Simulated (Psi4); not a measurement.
# InCl2F (SMILES [F][In]([Cl])[Cl]) at revPBE/def2-SVP (core potential)

What is the vertical ionisation energy of InCl2F at revPBE/def2-SVP (core potential)? 

Program for the calculation: Psi4 1.11.

22 further runs of the same task are left out: 19 that didn't finish, 3 set aside as unsound or not needed.

### 1 Starting point

The species is InCl2F (4 atoms), meant as a singlet with charge 0. As SMILES, `[F][In]([Cl])[Cl]`. Geometry: relaxed at PBE0-D4/def2-TZVP.

Bond lengths: F1–In2 1.926 Å, In2–Cl3 2.285 Å, In2–Cl4 2.285 Å. Angles: F1–In2–Cl3 117.6°, F1–In2–Cl4 117.6°, Cl3–In2–Cl4 124.8°.

### 2 Energy and forces at revPBE/def2-SVP (core potential)

File input.in:

```
memory 2200 mb

molecule {
  F      0.230900     0.992100     1.678900
  In     0.019100     0.009200     0.035600
  Cl     1.200200    -1.933300    -0.195800
  Cl    -1.394700     0.871700    -1.539000
  units angstrom
  symmetry c1
  no_reorient
  no_com
}

set {
  puream               true
  e_convergence        1e-09
  d_convergence        1e-08
  scf_type             pk
  dft_radial_points    99
  dft_spherical_points 590
}

E, wfn = gradient("revpbe/def2-SVP", return_wfn=True)
oeprop(wfn, "DIPOLE", "QUADRUPOLE", "MULLIKEN_CHARGES")
```

Command:

```
$ psi4 -n 1 input.in input.out
```

input.out:

```text
[...]
    !!!  WARNING: ECP capability is in beta. Please check occupations closely.  !!!
[...]
  Running in c1 symmetry.
[...]
  Nuclear repulsion =  299.904224814640884
[...]
  Multiplicity = 1
[...]
  Nalpha       = 32
  Nbeta        = 32
[...]
    Number of basis functions: 76
[...]
   @RKS iter   1: -1209.82539566417813   -8.92685e-01   7.84496e-03 DIIS/ADIIS
[...]
   @RKS iter  12: -1209.96519028947023   -2.72848e-12   3.80655e-09 DIIS
[...]
    Orbital Energies [Eh]
    ---------------------
    Doubly Occupied:
       1A   -100.668899     2A   -100.668890     3A    -24.238656
       4A     -9.191513     5A     -9.191504     6A     -7.014873
       7A     -7.014862     8A     -7.007031     9A     -7.007021
      10A     -7.006236    11A     -7.006225    12A     -4.546234
      13A     -2.993531    14A     -2.986241    15A     -2.983764
      16A     -1.009183    17A     -0.789950    18A     -0.784678
      19A     -0.755113    20A     -0.752702    21A     -0.745763
      22A     -0.718476    23A     -0.712886    24A     -0.424849
      25A     -0.352317    26A     -0.350643    27A     -0.325612
      28A     -0.309473    29A     -0.303288    30A     -0.295734
      31A     -0.295661    32A     -0.291927
[...]
  @RKS Final Energy: -1209.96519028947023
   => Energetics <=
    Nuclear Repulsion Energy =            299.9042248146408838
    One-Electron Energy =               -2342.9039274451024539
    Two-Electron Energy =                 916.6535231603588727
    DFT Exchange-Correlation Energy =     -83.6190108193675172
    Empirical Dispersion Energy =           0.0000000000000000
    VV10 Nonlocal Energy =                  0.0000000000000000
    Total Energy =                      -1209.9651902894702289
[...]
  -Total Gradient:
     Atom            X                  Y                   Z
    ------   -----------------  -----------------  -----------------
       1       -0.002435632889    -0.011304070944    -0.018900776164
       2        0.000399417895     0.001798685013     0.003031627084
       3       -0.009936339629     0.016585107487     0.002252866767
       4        0.011968526501    -0.007098408418     0.013585056662
[...]
 Multipole Moments:
 ------------------------------------------------------------------------------------
     Multipole            Electronic (a.u.)      Nuclear  (a.u.)        Total (a.u.)
 ------------------------------------------------------------------------------------
 L = 1.  Multiply by 2.5417464519 to convert [e a0] to [Debye]
 Dipole X            :          1.5278197           -1.5633704           -0.0355507
 Dipole Y            :         16.7008333          -16.8659946           -0.1651613
 Dipole Z            :         25.4884862          -25.7643370           -0.2758508
 Magnitude           :                                                    0.3234746
 L = 2.  Multiply by 1.3450342976 to convert [e a0^2] to [Debye ang]
 Quadrupole XX       :       -245.7366554          207.2783603          -38.4582951
 Quadrupole XY       :        209.3802377         -207.2947422            2.0854956
[...]
  Mulliken Charges: (a.u.)
   Center  Symbol    Alpha    Beta     Spin     Total
       1     F     4.68458  4.68458  0.00000 -0.36916
       2    IN    10.12079 10.12079  0.00000  0.75843
       3    CL     8.59731  8.59731  0.00000 -0.19463
       4    CL     8.59732  8.59732  0.00000 -0.19465
   Total alpha = 32.00000, Total beta = 32.00000, Total charge = -0.00000
    Psi4 run time: 0:00:07.03
```

Run time: 8.1 s. Hardware: 1 thread of Intel Xeon 6975P-C (Granite Rapids), shared host; peak memory 0.61 GiB.

### 3 The doublet cation, same level

File calc.inp:

```
memory 2200 MB

molecule m {
  1 2
  F
  In 1 1.926496
  Cl 2 2.285137 1 117.59728
  Cl 2 2.285192 1 117.59429 3 -179.99539
  symmetry c1
  no_reorient
  no_com
}

set basis def2-SVP
set reference uks
set puream true
set e_convergence 1e-09
set d_convergence 1e-08
set scf_type pk
set dft_radial_points 99
set dft_spherical_points 590
set maxiter 100

E, wfn = gradient("revpbe", return_wfn=True)
oeprop(wfn, "MULLIKEN_CHARGES", "QUADRUPOLE", "LOWDIN_CHARGES", title="REVPBE")
```

Command:

```
$ psi4 calc.inp calc.out -n 1
```

calc.out, shortened:

```text
[...]
    !!!  WARNING: ECP capability is in beta. Please check occupations closely.  !!!
[...]
  Running in c1 symmetry.
[...]
  Nuclear repulsion =  299.904196486732303
[...]
  Multiplicity = 2
[...]
  Nalpha       = 32
  Nbeta        = 31
[...]
    Number of basis functions: 76
[...]
   @UKS iter   1: -1209.45332644227278   -4.87091e-01   6.46151e-03 DIIS/ADIIS
[...]
   @UKS iter  45: -1209.55718961751563   -9.09495e-13   7.07797e-09 DIIS
[...]
   @S^2 Observed:                7.515802233E-01
[...]
  @UKS Final Energy: -1209.55718961751563
   => Energetics <=
    Nuclear Repulsion Energy =            299.9041964867323031
    One-Electron Energy =               -2327.4742006712194780
    Two-Electron Energy =                 901.2646024333699870
    DFT Exchange-Correlation Energy =     -83.2517878663983453
    Empirical Dispersion Energy =           0.0000000000000000
    VV10 Nonlocal Energy =                  0.0000000000000000
    Total Energy =                      -1209.5571896175156326
[...]
  -Total Gradient:
     Atom            X                  Y                   Z
    ------   -----------------  -----------------  -----------------
       1       -0.000000596766    -0.000000658255     0.025698840623
       2       -0.000000868611    -0.000010248825     0.006965279937
       3       -0.000000416825     0.028656754033    -0.016318897800
       4        0.000001888028    -0.028645852345    -0.016310606655
[...]
 Multipole Moments:
 ------------------------------------------------------------------------------------
     Multipole            Electronic (a.u.)      Nuclear  (a.u.)        Total (a.u.)
 ------------------------------------------------------------------------------------
 L = 1.  Multiply by 2.5417464519 to convert [e a0] to [Debye]
 Dipole X            :          0.0018917           -0.0018540            0.0000377
 Dipole Y            :         -0.0011205            0.0011830            0.0000625
 Dipole Z            :        -12.1393424           13.0385119            0.8991695
 Magnitude           :                                                    0.8991695
 L = 2.  Multiply by 1.3450342976 to convert [e a0^2] to [Debye ang]
 Quadrupole XX       :        -34.0230854            0.0000012          -34.0230842
 Quadrupole XY       :          0.0197980           -0.0200344           -0.0002364
[...]
  Mulliken Charges: (a.u.)
   Center  Symbol    Alpha    Beta     Spin     Total
[...]
```

It took 23 s on 1 thread of Intel Xeon 6975P-C (Granite Rapids), shared host; peak memory 0.62 GiB.

### 4 Summary of results

At revPBE/def2-SVP (core potential):

```
                                          quantity           value
                      singlet InCl2F: total energy  -1209.96519 Eh
                     singlet InCl2F: dipole moment          0.82 D
                       singlet InCl2F: HOMO energy        -7.94 eV
                       singlet InCl2F: LUMO energy        -3.63 eV
                     singlet InCl2F: HOMO–LUMO gap         4.32 eV
          singlet InCl2F: largest force on an atom      1.139 eV/Å
                      doublet cation: total energy  -1209.55719 Eh
doublet cation: HOMO energy (highest over α and β)       -14.28 eV
 doublet cation: LUMO energy (lowest over α and β)       -14.21 eV
                              doublet cation: ⟨S²⟩           0.752
          doublet cation: largest force on an atom      1.696 eV/Å
vertical ionisation energy (to the doublet cation)       11.102 eV
```

**Reading.** The vertical ionisation energy comes to 11.10 eV (256 kcal/mol). The largest force (singlet InCl2F) is 1.14 eV/Å: the shape isn't a stationary point for this species at this level. −ε(HOMO) before ionisation, 7.94 eV, is 3.16 eV below this ionisation energy. Mulliken charges (singlet InCl2F) run from -0.37 on F1 to +0.76 on In2; they depend strongly on the basis. Mulliken charges (doublet cation) run from -0.23 on F1 to +0.94 on In2.
